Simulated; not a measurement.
# CaCd2P2: the cost of one run

Program: an electronic-structure code. Level of theory: DFT PBE, scalar-relativistic, plane waves, PAW. These are calculated values, not measurements.

3 further runs of the same task are left out: 1 that didn't finish, 2 set aside as unsound or not needed.

### 1 The structure to begin with

It takes space group P-3m1 (No. 164, trigonal). Conventional cell: a = 4.312 Å, b = 4.312 Å, c = 7.062 Å, α = 90.00°, β = 90.00°, γ = 120.00°. Around Ca (site symmetry -3m) lie 6 P at 3.01 Å. Around Cd (site symmetry 3m) lie 4 P at 2.63 to 2.82 Å. P (site symmetry 3m) is surrounded by 4 Cd at 2.63 to 2.82 Å and 3 Ca at 3.01 Å.

Structure file:

```
CELL_PARAMETERS angstrom
4.31240 0.00000 0.00000
-2.15620 3.73465 0.00000
0.00000 0.00000 7.06241
ATOMIC_POSITIONS crystal
Ca 0.00000 0.00000 0.00000
Cd 0.33333 0.66667 0.63896
Cd 0.66667 0.33333 0.36104
P 0.33333 0.66667 0.23936
P 0.66667 0.33333 0.76064
```

It is the result of an earlier relaxation at this level (volume 22.75 Å³/atom; gap on the mesh: 0.82 eV).

### 2 The reference: the undisturbed cell on the scan's mesh

Contents of input.yaml:

```yaml
crystal:
  lattice:
    - [4.312404625, 0.0, 0.0]
    - [-2.1562023125, 3.7346519566, 0.0]
    - [0.0, 0.0, 7.0624074044]
  atoms:
    - { symbol: Ca, position: [0.0, 0.0, 0.0] }
    - { symbol: Cd, position: [0.3333333333, 0.6666666667, 0.6389575697] }
    - { symbol: Cd, position: [0.6666666667, 0.3333333333, 0.3610424303] }
    - { symbol: P, position: [0.3333333333, 0.6666666667, 0.2393589052] }
    - { symbol: P, position: [0.6666666667, 0.3333333333, 0.7606410948] }
basis:
  ecutwfc: 420
kpoints:
  mp_grid: { grid: [9, 9, 4] }
hamiltonian:
  xc: pbe
scf:
  occupations: { method: gaussian, width: 0.05 }
output:
  forces: true
  stress: true
  eigenvalues: true
```

Launch:

```console
$ dft run input.yaml --threads 1 --pin off --max-ram 2560MiB --backend cpu --events-out ev --progress --plain --runs-dir out
```

What time and memory should one allow on 1 thread of Intel Xeon 6975P-C (Granite Rapids), shared host?

About 7.1 s, with a peak of 0.46 GiB.
